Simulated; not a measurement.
# SiBH2F3: geometry optimisation

The task: find the minimum of SiBH2F3 nearest to the start.

Method: RKS PBE-D4/def2-SVPD; program: unnamed code.

## Step 1: The system as given

SMILES `B[Si](F)(F)F`, 7 atoms, charge 0, spin multiplicity 1.

Atoms are counted from 1 here; the program's logs count them from 0.

Bond lengths: B1–Si2 2.009 Å, B1–H6 1.209 Å, B1–H7 1.208 Å, Si2–F3 1.638 Å, Si2–F4 1.635 Å, Si2–F5 1.637 Å. Angles: Si2–B1–H6 119.0°, Si2–B1–H7 121.5°, H6–B1–H7 119.5°, B1–Si2–F3 109.3°, B1–Si2–F4 115.0°, B1–Si2–F5 112.3°, F3–Si2–F4 106.4°, F3–Si2–F5 107.6°, F4–Si2–F5 105.9°.

Coordinates:

```mol
BF3H2Si
  3D, bonds by distance, orders not assigned

  7  6  0  0  0  0  0  0  0  0999 V2000
    0.2414   -1.1777    0.3339 B   0  0
   -0.1610    0.7096   -0.2241 Si  0  0
    1.2266    1.4413   -0.6967 F   0  0
   -1.2068    0.8523   -1.4728 F   0  0
   -0.7968    1.5948    0.9968 F   0  0
    0.8710   -1.3665    1.3486 H   0  0
   -0.1132   -2.1218   -0.3314 H   0  0
  1  2  8  0
  1  6  8  0
  1  7  8  0
  2  3  8  0
  2  4  8  0
  2  5  8  0
M  END
```

## Step 2: Relaxation

input.yaml reads:

```yaml
crystal:
  periodic: [false, false, false]
  atoms:
    - { symbol: B, position_ang: [0.241357, -1.17772, 0.333942] }
    - { symbol: Si, position_ang: [-0.161006, 0.709625, -0.224086] }
    - { symbol: F, position_ang: [1.226621, 1.441349, -0.696726] }
    - { symbol: F, position_ang: [-1.206766, 0.852286, -1.472841] }
    - { symbol: F, position_ang: [-0.796776, 1.594817, 0.996764] }
    - { symbol: H, position_ang: [0.870967, -1.366535, 1.348639] }
    - { symbol: H, position_ang: [-0.113197, -2.121822, -0.331391] }
basis:
  gaussian: { orbitals: def2-SVPD }
hamiltonian:
  xc: pbe
  dispersion: d4
output:
  forces: true
relax:
  f_tol: 0.003
  max_steps: 120
```

The run is started by

```
> dft run input.yaml --threads 1 --pin off --max-ram 2560MiB --backend cpu --events-out ev --progress --plain --runs-dir out
```

Log, shortened:

```text
Warning: RAYON_NUM_THREADS=1 ignored (pool sized by the plan → 1); use --threads N
[...]
Functional definition: PBE
[...]
1070 factors; their error is unknown
[...]
mean field -16719.28880681 eV, -614.4225309094 hartree, gradient 3.3e-5 eV, S^2 0.000000; 0 other end points of the search recorded, 0 dependent functions left out
[...]
reference -16719.28885374 eV, -614.4225326338 hartree; 24, 24 occupied and 105, 105 virtual orbitals, 1070 factors
relax step   1: F+E_penalty+E_count = -16719.41358286 eV  Δ(F+E_penalty+E_count) = +0.000e0 eV  max|allowed force component| = 2.859e-2 eV/Å  Δτ_max = 0.0000 Å  (26 SCF iters, accepted)
[...]
relax step   5: F+E_penalty+E_count = -16719.41372089 eV  Δ(F+E_penalty+E_count) = +1.901e-5 eV  max|allowed force component| = 1.605e-2 eV/Å  Δτ_max = 0.0027 Å  (24 SCF iters, rejected (line search))
[...]
relax step   6: F+E_penalty+E_count = -16719.41374418 eV  Δ(F+E_penalty+E_count) = -4.283e-6 eV  max|allowed force component| = 2.583e-3 eV/Å  Δτ_max = 0.0013 Å  (22 SCF iters, accepted)
1070 factors; their error is unknown
mean field -16719.28896251 eV, -614.4225366311 hartree, gradient 2.5e-5 eV, S^2 0.000000; 1 other end points of the search recorded, 0 dependent functions left out
[...]
reference -16719.28900942 eV, -614.4225383549 hartree; 24, 24 occupied and 105, 105 virtual orbitals, 1070 factors
Total energy: -16719.41379109 eV, -614.4271239969 hartree
Atom 0 at     0.240856    -1.179291     0.332794 Å, force     0.000179    -0.000474     0.000096 eV/Å
Atom 1 at    -0.161955     0.708527    -0.227885 Å, force    -0.000814     0.002583    -0.000870 eV/Å
Atom 2 at     1.227049     1.439371    -0.697392 Å, force    -0.000502    -0.000199     0.000258 eV/Å
Atom 3 at    -1.209580     0.859774    -1.473836 Å, force     0.000455    -0.000150     0.001005 eV/Å
Atom 4 at    -0.792757     1.587989     0.999776 Å, force     0.000510    -0.000496    -0.000916 eV/Å
Atom 5 at     0.866765    -1.358110     1.351610 Å, force     0.000113    -0.000536     0.000638 eV/Å
Atom 6 at    -0.109178    -2.126260    -0.330766 Å, force     0.000058    -0.000729    -0.000211 eV/Å
Dipole moment:     0.084709    -0.489410     0.140231 e Å
```

Run time: 26 s. Hardware: 1 thread of Arm Neoverse V2, shared host; peak memory 0.15 GiB.

Relaxation path:

| step | energy from step 1 (eV) | largest force component (eV/Å) |
| --- | --- | --- |
| 1 | 0.0000 | 0.0286 |
| 2 | -0.0001 | 0.0128 |
| 3 | -0.0002 | 0.0063 |
| 4 | -0.0002 | 0.0057 |
| 5 | -0.0001 | 0.0160 |
| 6 | -0.0002 | 0.0026 |

Bonds that changed most:

| bond | before (Å) | after (Å) | change (Å) |
| --- | --- | --- | --- |
| B1–Si2 | 2.009 | 2.010 | +0.001 |
| Si2–F4 | 1.635 | 1.635 | -0.000 |
| Si2–F3 | 1.638 | 1.638 | -0.000 |
| Si2–F5 | 1.637 | 1.637 | +0.000 |
| B1–H7 | 1.208 | 1.208 | -0.000 |
| B1–H6 | 1.209 | 1.209 | +0.000 |

## Step 3: What came out

| quantity | value |
| --- | --- |
| energy gained | 0.0002 eV |
| root mean square move | 0.006 Å |
| dipole moment | 2.48 D |

In words: Bond lengths: B1–Si2 2.010 Å, B1–H6 1.209 Å, B1–H7 1.208 Å, Si2–F3 1.638 Å, Si2–F4 1.635 Å, Si2–F5 1.637 Å. Angles: Si2–B1–H6 118.5°, Si2–B1–H7 121.7°, H6–B1–H7 119.8°, B1–Si2–F3 109.2°, B1–Si2–F4 115.3°, B1–Si2–F5 111.9°, F3–Si2–F4 106.5°, F3–Si2–F5 107.6°, F4–Si2–F5 106.0°. No frequencies were computed here.
